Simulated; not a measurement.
# Ti2Ag: one candidate of a structure search, part 3 of 3

Aim: relax a trial structure of Ti2Ag and see where it ends.

DFT PBE, scalar-relativistic, plane waves, PAW.

## (4) Spin check on a coarse mesh

input.yaml

```yaml
crystal:
  lattice:
    - [2.7978763078, 0.0, 0.0]
    - [0.0, 2.7978763078, 0.0]
    - [0.0, 0.0, 14.1195438794]
  atoms:
    - { symbol: Ti, position: [0.5, 0.0, 0.1811650008], spin: 1.0 }
    - { symbol: Ti, position: [0.5, 0.0, 0.6811650008], spin: 1.0 }
    - { symbol: Ti, position: [0.0, 0.5, 0.3188349992], spin: 1.0 }
    - { symbol: Ti, position: [0.0, 0.5, 0.8188349992], spin: 1.0 }
    - { symbol: Ag, position: [0.5, 0.5, 0.0] }
    - { symbol: Ag, position: [0.0, 0.0, 0.5] }
basis:
  ecutwfc: 420
kpoints:
  mp_grid: { grid: [6, 6, 2] }
hamiltonian:
  xc: pbe
scf:
  occupations: { method: gaussian, width: 0.1 }
  lower_state_search: "off"
output:
  forces: true
  stress: true
  eigenvalues: true
  populations: true
magnetization:
  spin_polarized: true
```

Started as:

```
> dft run input.yaml --threads 1 --pin off --max-ram 2560MiB --backend cpu --events-out ev --progress --plain --runs-dir out
```

The program printed (excerpt; [...] marks lines left out):

```text
[...]
SCF converged after 17 iterations
Magnetization: 0.0000 μB (43.0000 up, 43.0000 down)
Absolute magnetization: 0.0000 μB (∫|ρ↑−ρ↓|, with the PAW one-centre terms)
Spin contamination: 0.0000 ħ² per cell (⟨S²⟩ above its minimum at these occupations)
[...]
        0.000000       0.000000      -0.089142
  P = ⅓ Tr σ = -0.1313 GPa (-1.313 kbar)
--- Band table (eV; the first three rows and the last of 40) ---
[...]
--- Löwdin populations: 6 sites ---
  site symbol       q [e]    m [muB]
     0     Ti     11.8762     0.0000
     1     Ti     11.8762     0.0000
     2     Ti     11.8762     0.0000
     3     Ti     11.8762     0.0000
     4     Ag     18.8290    -0.0000
     5     Ag     18.8290    -0.0000
  spilling = 0.009735 (of n_electrons = 86.000000)
```

It took 21 s on 1 thread of Arm Neoverse V2, shared host; peak memory 0.48 GiB.

By site:

```csv
atom,Löwdin electrons
Ti1,11.88
Ti2,11.88
Ti3,11.88
Ti4,11.88
Ag5,18.83
Ag6,18.83
```

The Löwdin counts miss 0.84 of the 86 electrons, which the atomic orbitals do not span, so they are no charges.

The same cell is solved with trial moments on Ti. The largest site moment that stays is 0.00 μB and the cell's total 0.00 μB. The workflow keeps spin only above 0.25 μB on a site, so the next run goes without spin.

## (5) Final relaxation

The end of the coarse run is made exact in the group found at a tolerance of 0.06 Å and reduced to its primitive cell.

input.yaml

```yaml
crystal:
  lattice:
    - [2.7978763078, 0.0, 0.0]
    - [0.0, 2.7978763078, 0.0]
    - [0.0, 0.0, 14.1195438794]
  atoms:
    - { symbol: Ti, position: [0.5, 0.0, 0.1811650008] }
    - { symbol: Ti, position: [0.5, 0.0, 0.6811650008] }
    - { symbol: Ti, position: [0.0, 0.5, 0.3188349992] }
    - { symbol: Ti, position: [0.0, 0.5, 0.8188349992] }
    - { symbol: Ag, position: [0.5, 0.5, 0.0] }
    - { symbol: Ag, position: [0.0, 0.0, 0.5] }
basis:
  ecutwfc: 420
kpoints:
  mp_grid: { grid: [14, 14, 4] }
hamiltonian:
  xc: pbe
scf:
  occupations: { method: gaussian, width: 0.1 }
output:
  forces: true
  stress: true
  eigenvalues: true
  write_density: true
  write_potential: true
  elf: true
  volumetric_format: npy
relax:
  adjacent_minimum: "off"
  f_tol: 0.01
  max_steps: 80
  cell: { stress_tol: 0.05 }
```

Started as:

```
> dft run input.yaml --threads 1 --pin off --max-ram 2560MiB --backend cpu --events-out ev --progress --plain --runs-dir out
```

The program printed:

```text
Warning: RAYON_NUM_THREADS=1 ignored (pool sized by the plan → 1); use --threads N
[... 9 set-up lines as earlier in the session ...]
Crystal: 6 atoms, lattice volume = 110.529 Å³
Basis set: ecut = 420 eV, 2203 PW (Γ), exchange–correlation on 40×40×192 points (8 copies of the dense FFT grid, shifted against one another)
Bands: 52, of which v1, the nominal top of the filled ones, is band 43 counted from 1 (42 counted from 0)
[... 1 set-up line as earlier in the session ...]
Space group: P42/nmc (ITA 137), of the structure as read, at distance tolerance 4.8e-5 Å
k-points: 108 of 784
[... 8 set-up lines as earlier in the session ...]
SCF iter   1: F=—  HF=-25178.939246 eV  |F-HF|=—  |Δ(HF+E_count)|=         —  Δρ=5.48e-3  dr2=2.63e-2  ethr=1.77e-3  ⟨swp⟩=4.7  Hψ=17296  notcnv=0
preconditioner: auto → Kerker (q_TF=auto, 2.617 Å⁻¹)  [metal: Δε(μ)=0.004 eV  Ē_g=4.476 eV  σ=0.100 eV  W_gap=0.02  n_scr=38 (ndim 8)  ℏωp=21.8 eV  f_vac=0.000  D(μ)=6.07/eV (n_scr^D=50)]
SCF iter   2: F=—  HF=-25178.938657 eV  |F-HF|=—  |Δ(HF+E_count)|=   5.88e-4  Δρ=3.05e-3  dr2=9.92e-3  ethr=3.06e-5  ⟨swp⟩=1.8  Hψ=6871  notcnv=0
SCF iter   3: F=—  HF=-25178.938430 eV  |F-HF|=—  |Δ(HF+E_count)|=   2.27e-4  Δρ=6.56e-4  dr2=9.60e-4  ethr=1.15e-5  ⟨swp⟩=2.1  Hψ=7222  notcnv=0
SCF iter   4: F=—  HF=-25178.938311 eV  |F-HF|=—  |Δ(HF+E_count)|=   1.18e-4  Δρ=1.68e-4  dr2=5.13e-5  ethr=1.12e-6  ⟨swp⟩=2.0  Hψ=6915  notcnv=0
SCF iter   5: F=—  HF=-25178.938093 eV  |F-HF|=—  |Δ(HF+E_count)|=   2.18e-4  Δρ=6.71e-5  dr2=9.43e-6  ethr=5.96e-8  ⟨swp⟩=2.0  Hψ=7323  notcnv=0
SCF iter   6: F=—  HF=-25178.938093 eV  |F-HF|=—  |Δ(HF+E_count)|=   6.51e-8  Δρ=1.79e-5  dr2=5.80e-7  ethr=1.10e-8  ⟨swp⟩=2.0  Hψ=7172  notcnv=0
SCF iter   7: F=-25178.938093 eV  HF=-25178.938093 eV  |F-HF|=2.48e-8  |Δ(HF+E_count)|=   1.62e-8  Δρ=6.80e-6  dr2=4.70e-8  ethr=1.16e-10  ⟨swp⟩=12.4  Hψ=34225  notcnv=0
SCF 1 converged in 7 iterations: F = -25178.938093 eV  dr2 = 4.70e-8
relax step   1: F+E_penalty+E_count = -25178.93809336 eV  Δ(F+E_penalty+E_count) = +0.000e0 eV  max|allowed force component| = 5.125e-4 eV/Å  Δτ_max = 0.0000 Å  P = +0.030 GPa  Ω = 110.529 Å³  (7 SCF iters, dr2 threshold 1.00e-7 eV, accepted)
Crystal: 6 atoms, lattice volume = 110.567 Å³
[... 2 set-up lines as earlier in the session ...]
iter 1 solved again at ethr=4.68e-8 eV; its pass at ethr=3.10e-3 eV (dr2=4.03e-5 eV) is discarded
SCF iter   1: F=—  HF=-25178.938431 eV  |F-HF|=—  |Δ(HF+E_count)|=         —  Δρ=1.42e-4  dr2=2.42e-5  ethr=4.68e-8  ⟨swp⟩=2.8  Hψ=24085  notcnv=0
preconditioner: auto → Kerker (q_TF=auto, 2.616 Å⁻¹)  [metal: Δε(μ)=0.010 eV  Ē_g=4.520 eV  σ=0.100 eV  W_gap=0.05  n_scr=38 (ndim 8)  ℏωp=21.8 eV  f_vac=0.000  D(μ)=6.05/eV (n_scr^D=50)]
SCF iter   2: F=—  HF=-25178.938234 eV  |F-HF|=—  |Δ(HF+E_count)|=   1.97e-4  Δρ=7.57e-5  dr2=8.24e-6  ethr=2.81e-8  ⟨swp⟩=1.1  Hψ=5627  notcnv=0
SCF iter   3: F=—  HF=-25178.938233 eV  |F-HF|=—  |Δ(HF+E_count)|=   8.46e-7  Δρ=2.27e-5  dr2=1.29e-6  ethr=9.59e-9  ⟨swp⟩=1.9  Hψ=6405  notcnv=0
SCF iter   4: F=—  HF=-25178.938233 eV  |F-HF|=—  |Δ(HF+E_count)|=   1.24e-7  Δρ=7.03e-6  dr2=1.30e-7  ethr=1.50e-9  ⟨swp⟩=2.1  Hψ=7371  notcnv=0
iter 5 did not close the SCF: its close was put off for the readings that it lacked (scf_convergence_deferred on its scf_iter line)
SCF iter   5: F=-25178.938233 eV  HF=-25178.938233 eV  |F-HF|=7.42e-9  |Δ(HF+E_count)|=   1.76e-8  Δρ=2.33e-6  dr2=1.06e-8  ethr=1.52e-10  ⟨swp⟩=2.1  Hψ=7659  notcnv=0
SCF iter   6: F=-25178.938233 eV  HF=-25178.938233 eV  |F-HF|=1.24e-10  |Δ(HF+E_count)|=   1.64e-9  Δρ=5.17e-7  dr2=3.33e-10  ethr=1.23e-11  ⟨swp⟩=4.9  Hψ=29113  notcnv=0
SCF 2 converged in 6 iterations: F = -25178.938233 eV  dr2 = 3.33e-10
relax step   2: F+E_penalty+E_count = -25178.93823313 eV  Δ(F+E_penalty+E_count) = -1.398e-4 eV  max|allowed force component| = 1.105e-3 eV/Å  Δτ_max = 0.0002 Å  P = +0.013 GPa  Ω = 110.567 Å³  energy of the carried Pulay correction = -6.084e-6 eV  (6 SCF iters, dr2 threshold 4.02e-8 eV, accepted)
Initial wavefunctions: pseudopotential atomic-orbital guess (no wavefunctions were taken with the density)
iter 1 solved again at ethr=1.29e-7 eV; its pass at ethr=3.10e-3 eV (dr2=1.11e-4 eV) is discarded
SCF iter   1: F=—  HF=-25178.938430 eV  |F-HF|=—  |Δ(HF+E_count)|=         —  Δρ=2.83e-5  dr2=2.06e-8  ethr=1.29e-7  ⟨swp⟩=3.3  Hψ=31156  notcnv=0
eigensolver tolerance schedule: the retry pair's looser diagonalisation over-reported the residual by 5388.44 of it (diagonalisation noise at 0.29 of the residual, at the tolerance the schedule requests for it); recorded, not acted on — ethr = c·dr2/N_el stays at c = 1.0e-1
preconditioner: auto → Kerker (q_TF=auto, 2.616 Å⁻¹)  [metal: Δε(μ)=0.009 eV  Ē_g=4.521 eV  σ=0.100 eV  W_gap=0.05  n_scr=38 (ndim 8)  ℏωp=21.8 eV  f_vac=0.000  D(μ)=6.05/eV (n_scr^D=50)]
SCF iter   2: F=—  HF=-25178.938238 eV  |F-HF|=—  |Δ(HF+E_count)|=   1.93e-4  Δρ=1.44e-5  dr2=5.38e-9  ethr=2.40e-11  ⟨swp⟩=3.0  Hψ=11160  notcnv=0
SCF iter   3: F=—  HF=-25178.938238 eV  |F-HF|=—  |Δ(HF+E_count)|=   8.73e-7  Δρ=9.26e-7  dr2=1.20e-10  ethr=6.25e-12  ⟨swp⟩=1.0  Hψ=5616  notcnv=0
iter 4 did not close the SCF: its close was put off for the readings that it lacked (scf_convergence_deferred on its scf_iter line)
SCF iter   4: F=-25178.938238 eV  HF=-25178.938238 eV  |F-HF|=3.64e-12  |Δ(HF+E_count)|=   2.76e-9  Δρ=1.72e-7  dr2=1.67e-11  ethr=1.00e-12  ⟨swp⟩=1.0  Hψ=5616  notcnv=0
iter 5 did not close the SCF: its close was put off for the readings that it lacked (scf_convergence_deferred on its scf_iter line)
SCF iter   5: F=-25178.938238 eV  HF=-25178.938238 eV  |F-HF|=3.64e-12  |Δ(HF+E_count)|=    0.00e0  Δρ=4.27e-8  dr2=2.97e-12  ethr=1.00e-12  ⟨swp⟩=1.0  Hψ=5616  notcnv=0
iter 6 did not close the SCF: its close was put off for the readings that it lacked (scf_convergence_deferred on its scf_iter line)
SCF iter   6: F=-25178.938238 eV  HF=-25178.938238 eV  |F-HF|=3.64e-12  |Δ(HF+E_count)|=    0.00e0  Δρ=2.37e-8  dr2=5.97e-13  ethr=1.00e-12  ⟨swp⟩=1.0  Hψ=5616  notcnv=0
iter 7 did not close the SCF: its close was put off for the readings that it lacked (scf_convergence_deferred on its scf_iter line)
SCF iter   7: F=-25178.938238 eV  HF=-25178.938238 eV  |F-HF|=3.64e-12  |Δ(HF+E_count)|=  3.64e-12  Δρ=1.13e-8  dr2=7.64e-14  ethr=1.00e-12  ⟨swp⟩=1.0  Hψ=5616  notcnv=0
SCF iter   8: F=-25178.938238 eV  HF=-25178.938238 eV  |F-HF|=3.64e-12  |Δ(HF+E_count)|=  3.64e-12  Δρ=4.51e-9  dr2=1.46e-14  ethr=1.00e-12  ⟨swp⟩=2.7  Hψ=15567  notcnv=0
SCF 3 converged in 8 iterations: F = -25178.938238 eV  dr2 = 1.46e-14
relax step   3: F+E_penalty+E_count = -25178.93823839 eV  Δ(F+E_penalty+E_count) = -5.262e-6 eV  max|allowed force component| = 1.109e-3 eV/Å  Δτ_max = 0.0000 Å  P = +0.012 GPa  Ω = 110.567 Å³  stress off target by 1.40e-2 GPa  SCF on the basis re-selected at this cell (its energy is not comparable with the rows above)  (8 SCF iters)
basis re-selected at this cell: Δ(F+E_penalty+E_count) = -5.262e-6 eV, ΔP = -0.000 GPa vs the last step (what re-selecting the basis moved, of the pressure what is left beyond the Pulay correction that the steps carried, after the strain that the cell walked since its last selection, with what the two solves' SCF thresholds leave and, on support functions, any second-order correction that the steps lacked; it is no measure of the basis error at this ecutwfc). This SCF's stress stands 1.40e-2 GPa from its target on what of the cell is left free (relax.cell.stress_tol is 5.00e-2 GPa) and its largest allowed force component is 1.11e-3 eV/Å (relax.f_tol is 1.00e-2 eV/Å): within both
SCF converged after 8 iterations
Free energy (F): -25178.938238 eV
Harris-Foulkes:  -25178.938238 eV  (|F-HF|=3.64e-12)
Internal energy: -25178.907979 eV  (E = F + TS)
E sigma→0 (E₀):  -25178.923109 eV
Entropy (-TS):   -0.030260 eV (-5.043 meV/atom)
Fermi energy:    13.514247 eV
--- Per-component energies (eV) ---
  E_band       = -1240.030314
  E_kinetic    = 2143.971484
  E_local      = -8741.422192  (includes V_loc(G=0)·N_el)
  E_nonlocal   = 192.041552
  E_hartree    = 3814.290473
  E_xc         = -759.398853
  E_vxc        = -957.247444  (∫ρ·V_xc dr)
  E_paw        = -11993.769141  (= ΣΔE_a)
  E_vpaw       = -1505.955826  (= ΣTr[D̂ρ^β])
  E_aug_tail   = 0.001166  (compensation charges beyond the density's cutoff)
  E_ewald      = -9834.622466
  E_smearing   = -0.030260  (= −TS)
  E_closure    = 0.000000  (closes the sum)
  Σ components = -25178.938238   (vs F -25178.938238, Δ=0.00e0)
--- Forces (eV/Å), atoms counted from 1 ---
  atom   1  Ti    -0.00000000     0.00000000     0.00110883
  atom   2  Ti     0.00000000    -0.00000000     0.00110883
  atom   3  Ti     0.00000000    -0.00000000    -0.00110883
  atom   4  Ti    -0.00000000     0.00000000    -0.00110883
  atom   5  Ag     0.00000000    -0.00000000    -0.00000000
  atom   6  Ag    -0.00000000     0.00000000    -0.00000000
  max |Σ_I F_I| component: 8.33e-17 eV/Å
--- Stress (GPa, compression-positive) ---
        0.013986       0.000000       0.000000
        0.000000       0.013986       0.000000
        0.000000       0.000000       0.009379
  P = ⅓ Tr σ = 0.0125 GPa (0.125 kbar)
--- Band table (eV; the first three rows and the last of 108) ---
  k-point 0: bands = ["-78.6667", "-78.6667", "-43.2378", "-43.2367", "-43.1000", "-43.0987", "-42.1866", "-42.1863", "-42.0415", "-42.0415", "-42.0415", "-42.0415", "-19.6412", "-19.6395", "-19.3004", "-19.3004", "-19.2431", "-19.2431", "-19.1843", "-19.1824", "-19.1211", "-19.1211", "-19.0631", "-19.0631", "7.0434", "7.4003", "7.6360", "7.6405", "7.8854", "8.2726", "8.4159", "9.5832", "9.5832", "9.5874", "9.5874", "10.2185", "10.2185", "10.2989", "10.6450", "11.3226", "11.9744", "12.0507", "12.7371", "13.4617", "13.5796", "13.7061", "14.9955", "14.9955", "15.0792", "15.0792", "15.6259", "15.8603"]
  k-point 1: bands = ["-78.6667", "-78.6667", "-43.2377", "-43.2369", "-43.0998", "-43.0989", "-42.1865", "-42.1864", "-42.0415", "-42.0415", "-42.0415", "-42.0415", "-19.6410", "-19.6397", "-19.3004", "-19.3004", "-19.2431", "-19.2431", "-19.1840", "-19.1827", "-19.1211", "-19.1211", "-19.0631", "-19.0631", "7.0875", "7.3403", "7.6367", "7.6399", "7.8966", "8.0640", "8.7771", "9.5836", "9.5836", "9.5870", "9.5870", "9.8763", "10.2185", "10.2185", "10.9464", "11.2953", "11.9874", "12.0409", "12.8574", "13.4171", "13.5747", "13.6214", "15.0065", "15.0065", "15.0669", "15.0669", "15.6481", "15.8081"]
  k-point 2: bands = ["-78.6667", "-78.6667", "-43.2373", "-43.2373", "-43.0993", "-43.0993", "-42.1864", "-42.1864", "-42.0415", "-42.0415", "-42.0415", "-42.0415", "-19.6404", "-19.6404", "-19.3004", "-19.3004", "-19.2431", "-19.2431", "-19.1834", "-19.1834", "-19.1211", "-19.1211", "-19.0631", "-19.0631", "7.2052", "7.2052", "7.6384", "7.6384", "7.9416", "7.9416", "9.3036", "9.3036", "9.5841", "9.5841", "9.5865", "9.5865", "10.2185", "10.2185", "11.1902", "11.1902", "12.0158", "12.0158", "13.1598", "13.1598", "13.5695", "13.5695", "15.0275", "15.0275", "15.0445", "15.0445", "15.7142", "15.7142"]
  k-point 107: bands = ["-78.6490", "-78.6490", "-43.0427", "-43.0427", "-43.0427", "-43.0427", "-42.1663", "-42.1663", "-42.1510", "-42.1510", "-42.1510", "-42.1510", "-19.7675", "-19.7675", "-19.7673", "-19.7673", "-19.4632", "-19.4632", "-19.4628", "-19.4628", "-19.2997", "-19.2997", "-19.2997", "-19.2997", "7.7265", "7.7265", "8.4364", "8.4364", "8.4364", "8.4364", "9.1414", "9.1414", "10.8862", "10.8862", "11.4713", "11.4713", "11.4713", "11.4713", "12.3896", "12.3896", "12.5053", "12.5053", "15.0378", "15.0378", "15.2285", "15.2285", "15.7832", "15.7832", "15.7832", "15.7832", "17.6409", "17.6409"]
--- Relaxed structure (2 steps of the walk, 2 accepted, 1 SCFs on fresh bases) ---
  F+E_penalty+E_count = -25178.93823839 eV   max|allowed force component| = 1.109e-3 eV/Å   (the final SCF, on the basis selected at the relaxed cell)
  cell:  # Å, volume = 110.5674 Å³
    - [2.8005775924399807, 2.2456380709176375e-34, 2.807047588647047e-35]
    - [2.2456380709176375e-34, 2.8005775924399807, 2.807047588647047e-35]
    - [1.4165826948451041e-34, 1.4165826948451041e-34, 14.097165758920003]
  atoms:
    - { symbol: Ti, position: [0.5, 6.09480292906058e-36, 0.18114837842319426] }
    - { symbol: Ti, position: [0.5, -1.3265159316190676e-35, 0.6811483784231942] }
    - { symbol: Ti, position: [-4.377502574342927e-34, 0.5, 0.31885162157680574] }
    - { symbol: Ti, position: [-4.4097691780850106e-35, 0.5, 0.8188516215768058] }
    - { symbol: Ag, position: [0.5, 0.5, -2.046025665740992e-34] }
    - { symbol: Ag, position: [4.700168611763779e-34, 6.094802929060579e-36, 0.5] }
```

Wall time 88 s (1 thread of Arm Neoverse V2, shared host); peak memory 0.69 GiB.

Relaxation path:

```csv
step,energy from step 1 (eV/cell),largest force component (eV/Å),pressure (GPa),volume (Å³)
1,0.0000,0.0005,0.03,110.53
2,-0.0001,0.0011,0.01,110.57
3,-0.0001,0.0011,0.01,110.57
```

Step 1 is the start. Step 3 repeats the geometry before it on a plane-wave basis chosen anew for that cell, so its energy need not be comparable with the rows above.

|  | before | after | change |
| --- | --- | --- | --- |
| a (Å) | 2.798 | 2.801 | +0.1 % |
| b (Å) | 2.798 | 2.801 | +0.1 % |
| c (Å) | 14.120 | 14.097 | -0.2 % |
| volume (Å³/atom) | 18.42 | 18.43 | 0.0 % |
| shortest distance (Å) | 2.774 | 2.773 | 0.0 % |
| space group (0.01 Å) | P4_2/nmc | P4_2/nmc | same |

Forces and stress were held to the start's 16 operations: a distortion of lower symmetry was not tested.

Density in a lattice plane of the grid's cell (edges 2.80 and 14.10 Å, at 0.000 of the third edge), which holds Ti and Ag.

Ten even steps from ' ' (0.08 e/Å³) to '@' (20.38 e/Å³):
```
            
            
            
            
            
    ::==::  
    ..--..  
            
..          
@@==      ==
..          
            
            
            
            
    ::==::  
    ..--..  
            
            
            
```
Columns run along the first of these edges and rows up along the second, over one cell in 6 and 20 even steps from the bottom left corner. Atoms in the plane (fractional): Ti at (0.50, 0.18), Ti at (0.50, 0.68), Ag at (0.00, 0.50).

ELF in the same plane.

Ten even steps from '0' (0.09) to '9' (0.86):
```
111111
123332
015651
456765
850105
317271
107570
220002
531113
972127
531113
223332
125752
346764
850105
416261
007570
100000
111111
001110
```
Columns run along the first of these edges and rows up along the second, over one cell in 6 and 20 even steps from the bottom left corner. Atoms in the plane (fractional): Ti at (0.50, 0.18), Ti at (0.50, 0.68), Ag at (0.00, 0.50).

Both are smooth fields of the valence electrons: close to the nuclei they are not physical.

The highest ELF values outside the cores: 0.76 between the atoms, 1.7 Å from Ti.

## (6) Changing settings: xc_grid 1, occupations.method tetrahedron, width left out

input.yaml

```yaml
crystal:
  lattice:
    - [2.8005775924, 0.0, 0.0]
    - [0.0, 2.8005775924, 0.0]
    - [0.0, 0.0, 14.0971657589]
  atoms:
    - { symbol: Ti, position: [0.5, 0.0, 0.1811483784] }
    - { symbol: Ti, position: [0.5, 0.0, 0.6811483784] }
    - { symbol: Ti, position: [0.0, 0.5, 0.3188516216] }
    - { symbol: Ti, position: [0.0, 0.5, 0.8188516216] }
    - { symbol: Ag, position: [0.5, 0.5, 0.0] }
    - { symbol: Ag, position: [0.0, 0.0, 0.5] }
basis:
  ecutwfc: 420
  xc_grid: 1
kpoints:
  mp_grid: { grid: [14, 14, 4] }
hamiltonian:
  xc: pbe
scf:
  occupations: { method: tetrahedron }
output:
  forces: true
  eigenvalues: true
  stress: true
```

Started as:

```
> dft run input.yaml --threads 1 --pin off --max-ram 2560MiB --backend cpu --events-out ev --progress --plain --runs-dir out
```

The program printed (excerpt; [...] marks lines left out):

```text
Warning: output.forces, output.stress, relax.cell or npt_langevin: where a Kohn–Sham band that disperses or a degenerate level is filled in part under the method tetrahedron, the forces or the stress that this run publishes need not agree with its energy (scf.occupations.method in the [...]
Warning: RAYON_NUM_THREADS=1 ignored (pool sized by the plan → 1); use --threads N
[...]
[... 3 set-up lines as earlier in the session ...]
[...]
Fermi energy:    13.512915 eV
[...]
--- Forces (eV/Å), atoms counted from 1 ---
  atom   1  Ti     0.00000000     0.00000000    -0.00208783
  atom   2  Ti     0.00000000     0.00000000    -0.00208783
  atom   3  Ti     0.00000000     0.00000000     0.00208783
  atom   4  Ti     0.00000000     0.00000000     0.00208783
  atom   5  Ag     0.00000000     0.00000000     0.00000000
  atom   6  Ag     0.00000000     0.00000000     0.00000000
[...]
--- Stress (GPa, compression-positive) ---
       -0.107910       0.000000       0.000000
        0.000000      -0.107910       0.000000
        0.000000       0.000000       0.209422
  P = ⅓ Tr σ = -0.0021 GPa (-0.021 kbar)
--- Band table (eV; the first three rows and the last of 108) ---
[...]
```

Wall time 23 s (1 thread of Arm Neoverse V2, shared host); peak memory 0.64 GiB.

| run | ending | energy change | pressure (GPa) | gap (eV) | force (eV/Å) | cycles | time |
| --- | --- | --- | --- | --- | --- | --- | --- |
| step 5 | converged | 0 | 0.0 | 0.00 | 0.00 | - | 88 s |
| variant | converged | -0.5 meV/atom (σ→0) | 0.0 | 0.00 | 0.00 | 7 | 23 s |

Changing the numerical grids and smearing leaves the energy as it was (-0.5 meV/atom).

## (7) What came out

The summary covers parts 1 to 3. Changes of volume or cell count from the first structure of part 1.

```
                              quantity                                                                       value
symmetry at the end (tolerance 0.05 Å)                                              space group P4_2/nmc (No. 137)
                     conventional cell  a = 2.801 Å, b = 2.801 Å, c = 14.097 Å, α = 90.00°, β = 90.00°, γ = 90.00°
                                volume                                                               18.43 Å³/atom
              energy over the elements                                                               +0.14 eV/atom
                       gap on the mesh                                                                none (metal)
```

What this shows: The space group P4_2/nmc (No. 137) is kept, and the volume per atom grows by 13.9 % from the first guess. With a positive formation energy it can't be a ground state. No finished test with a distortion of lower symmetry is shown, so the end may be a saddle point. Other magnetic orders were not searched.
